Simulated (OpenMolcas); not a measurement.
# CHF3O3S (triflic acid), step by step

We compute a series of 8 runs (UHF/6-31G*, CASSCF(2,2)/6-31G*, CASPT2(2,2)/6-31G*, CASPT2[IPEA 0](2,2)/6-31G*, SC-NEVPT2(2,2)/6-31G*, PC-NEVPT2(2,2)/6-31G*, MC-PDFT[tPBE](2,2)/6-31G*, MC-PDFT[ftPBE](2,2)/6-31G*) of CHF3O3S (triflic acid). 

Program for the calculation: OpenMolcas 26.06.

### Step 1. Starting point

CHF3O3S has 9 atoms, charge 0, and is taken as a singlet. SMILES: `O=S(=O)(O)C(F)(F)F`. The S2–C5 distance was set to 2.403 Å, away from the relaxed value.

Bond lengths: O1–S2 1.422 Å, S2–O3 1.414 Å, S2–O4 1.577 Å, C5–F6 1.327 Å, C5–F7 1.320 Å, C5–F8 1.319 Å, O4–H9 0.968 Å. Angles: O1–S2–O3 123.8°, O1–S2–O4 109.3°, O3–S2–O4 107.4°, F6–C5–F7 109.4°, F6–C5–F8 109.2°, F7–C5–F8 109.7°, S2–O4–H9 109.3°.

### Step 2. A single-point energy at UHF/6-31G(d) (RICD fitting, spherical functions) (run 1)

The input, coord.xyz:

```xyz
9

O      1.551503    -1.054580     1.261625
S      0.387113    -1.251650     0.470255
O      0.233093    -2.310360    -0.454085
O     -0.884127    -1.250660     1.404005
C      0.003130     0.796730    -0.725230
F     -0.076560     1.801740     0.138180
F      1.014380     1.004120    -1.547510
F     -1.120920     0.723830    -1.412290
H     -0.664557    -0.822710     2.244475
```

The input, step1.inp:

```
&GATEWAY
BasLib=$CurrDir
Coord=coord.xyz
Basis=6-31Gs
Group=NoSym
RICD
&SEWARD
&SCF
UHF
Scramble=0.25
PrOrbitals=1 1
```

The basis set 6-31G* is read from a file made from the Basis Set Exchange's data (not shown).

Started as:

```sh
$ export MOLCAS_MEM=1860
$ pymolcas step1.inp > step1.log
```

Standard output (excerpt; [...] marks lines left out):

```text
--- Start Module: gateway ---
[...]
--- Stop Module: gateway /rc=_RC_ALL_IS_WELL_ ---
--- Start Module: seward ---
[...]
      Basis functions          118
--- Stop Module: seward /rc=_RC_ALL_IS_WELL_ ---
[...]
--- Start Module: scf ---
[...]
       Convergence after  21 Iterations
[...]
::    Total SCF energy                               -958.6948205423
[...]
      Total spin, S                                     0.3363800610
[...]
      Total electronic charge=   74.000000
      Total            charge=   -0.000000
[...]
      Dipole Moment (debye):
      Origin of the operator (angstrom)=    0.1512   -0.2538   -0.0643
                   X= -1.3478E+00               Y=  1.7462E+00               Z=  2.1358E+00           Total=  3.0704E+00
      Quadrupole Moment (debye*angstrom):
[...]
--- Stop Module: scf /rc=_RC_ALL_IS_WELL_ ---
[...]
```

Run time: 17 s. Hardware: 1 thread of Arm Neoverse V1, shared host; peak memory 0.091 GiB.

### Step 3. The energy at CASSCF(2,2)/6-31G(d) (RICD fitting, spherical functions) (run 2)

coord.xyz is that of step 2.

The input, step2.input:

```
&gateway
baslib=$CurrDir
coord=coord.xyz
basis=6-31Gs
group=NoSym
ricd
&seward
&rasscf
fileorb=$CurrDir/step1.UnaOrb
spin=1
nactel=2 0 0
inactive=36
ras2=2
orblisting=Nothing
orbappear=Compact
```

The basis set 6-31G* is read from a file made from the Basis Set Exchange's data (not shown).

Started as:

```sh
$ export MOLCAS_MEM=1860
$ pymolcas step2.input > step2.log
```

Standard output (excerpt; [...] marks lines left out):

```text
--- Start Module: gateway ---
[...]
--- Stop Module: gateway /rc=_RC_ALL_IS_WELL_ ---
--- Start Module: seward ---
[...]
      Basis functions          118
--- Stop Module: seward /rc=_RC_ALL_IS_WELL_ ---
[...]
--- Start Module: rasscf ---
[...]
      Number of active orbitals                  2
[...]
      Spin quantum number                      0.0
[...]
      Active orbitals                            2
[...]
      Number of CSFs                             3
[...]
      Number of root(s) required                 1
[...]
      Convergence after 11 iterations
[...]
      printout of CI-coefficients larger than  0.05 for root  1
      energy=    -958.727902
      conf/sym  11     Coeff  Weight
             1  20   0.96536 0.93192
             3  02  -0.26092 0.06808
      Natural orbitals and occupation numbers for root  1
      sym 1:   1.863843   0.136157
      ************************************************************************************************************************
      *                                                    Final results                                                     *
[...]
::    RASSCF root number  1 Total energy:   -958.72790190
[...]
      Total electronic charge=   74.000000
      Total            charge=   -0.000000
[...]
      Dipole Moment (debye):
      Origin of the operator (angstrom)=    0.1512   -0.2538   -0.0643
                   X= -1.3707E+00               Y=  1.7904E+00               Z=  2.1318E+00           Total=  3.1031E+00
      Quadrupole Moment (debye*angstrom):
[...]
--- Stop Module: rasscf /rc=_RC_ALL_IS_WELL_ ---
[...]
```

Run time: 10 s. Hardware: 1 thread of Arm Neoverse V1, shared host; peak memory 0.095 GiB.

Run 3 isn't shown in full; the table further down has it.

### Step 4. The energy at CASPT2[IPEA 0](2,2)/6-31G(d) (RICD fitting, spherical functions) (run 4)

coord.xyz is that of step 3.

The input, step4.inp:

```
&gateway
  baslib=$CurrDir
  coord=coord.xyz
  basis=6-31Gs
  group=NoSym
  ricd

&seward

&rasscf
  fileorb=$CurrDir/step2.RasOrb
  spin=1
  nactel=2 0 0
  inactive=36
  ras2=2
  orblisting=Nothing
  orbappear=Compact

&caspt2
  ipea=0
  imaginary=0.1
  frozen=12
```

The basis set 6-31G* is read from a file made from the Basis Set Exchange's data (not shown).

Started as:

```sh
$ export MOLCAS_MEM=1860
$ pymolcas step4.inp > step4.log
```

Standard output (excerpt; [...] marks lines left out):

```text
--- Start Module: gateway ---
[...]
--- Stop Module: gateway /rc=_RC_ALL_IS_WELL_ ---
[...]
      Basis functions          118
[...]
--- Start Module: rasscf ---
[...]
      Number of active orbitals                  2
[...]
      Spin quantum number                      0.0
[...]
      Active orbitals                            2
[...]
      Number of CSFs                             3
[...]
      Number of root(s) required                 1
[...]
      Convergence after  4 iterations
[...]
      printout of CI-coefficients larger than  0.05 for root  1
      energy=    -958.727902
      conf/sym  11     Coeff  Weight
             1  20   0.96536 0.93192
             3  02  -0.26092 0.06808
      Natural orbitals and occupation numbers for root  1
      sym 1:   1.863844   0.136156
      ************************************************************************************************************************
      *                                                    Final results                                                     *
[...]
::    RASSCF root number  1 Total energy:   -958.72790190
[...]
      Total electronic charge=   74.000000
      Total            charge=   -0.000000
[...]
      Dipole Moment (debye):
      Origin of the operator (angstrom)=    0.1512   -0.2538   -0.0643
                   X= -1.3708E+00               Y=  1.7905E+00               Z=  2.1318E+00           Total=  3.1031E+00
      Quadrupole Moment (debye*angstrom):
[...]
--- Stop Module: rasscf /rc=_RC_ALL_IS_WELL_ ---
[...]
--- Start Module: caspt2 ---
[...]
 ###    WARNING: User changed nr of frozen orbitals.                         ###
 ###############################################################################
[...]
      E2 (Variational):          -1.2919389841
      Total energy:            -960.0198408803
[...]
      Reference weight:           0.73938
[...]
::    CASPT2 Root  1     Total energy:   -960.01984088
[...]
--- Stop Module: caspt2 /rc=_RC_ALL_IS_WELL_ ---
[...]
```

Run time: 11 s. Hardware: 1 thread of Arm Neoverse V1, shared host; peak memory 0.12 GiB.

Runs 5 to 7 aren't shown in full; the table further down has their settings and results.

### Step 5. The energy at MC-PDFT[ftPBE](2,2)/6-31G(d) (RICD fitting, spherical functions) (run 8)

coord.xyz is that of step 4.

The input, step8.inp:

```
>>> EXPORT MOLCAS_PRINT=2

&GATEWAY
  BASLIB
  $CurrDir
  COORD
  coord.xyz
  BASIS
  6-31Gs
  GROUP
  NoSym
  RICD

&SEWARD

&RASSCF
  FILEORB
  $CurrDir/step2.RasOrb
  SPIN
  1
  NACTEL
  2 0 0
  INACTIVE
  36
  RAS2
  2
  ORBLISTING
  Nothing
  ORBAPPEAR
  Compact

&MCPDFT
  KSDFT
  FT:PBE
```

The basis set 6-31G* is read from a file made from the Basis Set Exchange's data (not shown).

Started as:

```sh
$ export MOLCAS_MEM=1860
$ pymolcas step8.inp > step8.log
```

Standard output (excerpt; [...] marks lines left out):

```text
--- Start Module: gateway ---
[...]
--- Stop Module: gateway /rc=_RC_ALL_IS_WELL_ ---
[...]
      Basis functions          118
[...]
--- Start Module: rasscf ---
[...]
      Number of active orbitals                  2
[...]
      Spin quantum number                      0.0
[...]
      Active orbitals                            2
[...]
      Number of CSFs                             3
[...]
      Number of root(s) required                 1
[...]
      Convergence after  4 iterations
[...]
      printout of CI-coefficients larger than  0.05 for root  1
      energy=    -958.727902
      conf/sym  11     Coeff  Weight
             1  20   0.96536 0.93192
             3  02  -0.26092 0.06808
      Natural orbitals and occupation numbers for root  1
      sym 1:   1.863844   0.136156
      ************************************************************************************************************************
      *                                                    Final results                                                     *
[...]
::    RASSCF root number  1 Total energy:   -958.72790190
[...]
      Total electronic charge=   74.000000
      Total            charge=   -0.000000
[...]
      Dipole Moment (debye):
      Origin of the operator (angstrom)=    0.1512   -0.2538   -0.0643
                   X= -1.3708E+00               Y=  1.7905E+00               Z=  2.1318E+00           Total=  3.1031E+00
      Quadrupole Moment (debye*angstrom):
[...]
--- Stop Module: rasscf /rc=_RC_ALL_IS_WELL_ ---
[...]
--- Start Module: mcpdft ---
[...]
 ###    WARNING: Deprecation warning: KSDF should be replaced                ###
 ###    with FUNC keyword                                                    ###
 ###############################################################################
[...]
::    MCPDFT root number  1 Total energy:   -961.42194276
--- Stop Module: mcpdft /rc=_RC_ALL_IS_WELL_ ---
[...]
```

Run time: 9.3 s. Hardware: 1 thread of Arm Neoverse V1, shared host; peak memory 0.095 GiB.

### Step 6. All runs side by side

```tsv
run	level	scramble	active rule	energy (Eh)	dipole moment (D) of the reference	wall time
1	UHF/6-31G* (RICD fitting, spherical functions)	0.25	–	-958.694821	3.07	17 s
2	CASSCF(2,2)/6-31G* (RICD fitting, spherical functions)	–	uhf natural orbitals	-958.727902	3.10	10 s
3	CASPT2(2,2)/6-31G* (RICD fitting, spherical functions)	–	uhf natural orbitals	-960.017181	3.10	11 s
4	CASPT2[IPEA 0](2,2)/6-31G* (RICD fitting, spherical functions)	–	uhf natural orbitals	-960.019841	3.10	11 s
5	SC-NEVPT2(2,2)/6-31G* (RICD fitting, spherical functions)	–	uhf natural orbitals	-960.007877	3.10	9 s
6	PC-NEVPT2(2,2)/6-31G* (RICD fitting, spherical functions)	–	uhf natural orbitals	-960.007999	3.10	9 s
7	MC-PDFT[tPBE](2,2)/6-31G* (RICD fitting, spherical functions)	–	uhf natural orbitals	-961.149143	3.10	9.3 s
8	MC-PDFT[ftPBE](2,2)/6-31G* (RICD fitting, spherical functions)	–	uhf natural orbitals	-961.421943	3.10	9.3 s
```

### Step 7. Results

| quantity | value |
| --- | --- |
| run 8, MC-PDFT[ftPBE](2,2)/6-31G*: total energy | -961.42194 Eh |
| run 8, MC-PDFT[ftPBE](2,2)/6-31G*: dipole moment (CASSCF density) | 3.10 D |

**Reading.** Below the UHF energy at the same shape and in the same basis (6-31G*): CASSCF(2,2) -33.1 mEh; CASPT2(2,2) -1322.4 mEh; CASPT2[IPEA 0](2,2) -1325.0 mEh; SC-NEVPT2(2,2) -1313.1 mEh; PC-NEVPT2(2,2) -1313.2 mEh. Active-space methods hold only the correlation inside their space unless a perturbation or CI step follows. Spin contamination of the reference: run 1 ⟨S²⟩ = 0.45. All runs together took 86 s, the longest 17 s.
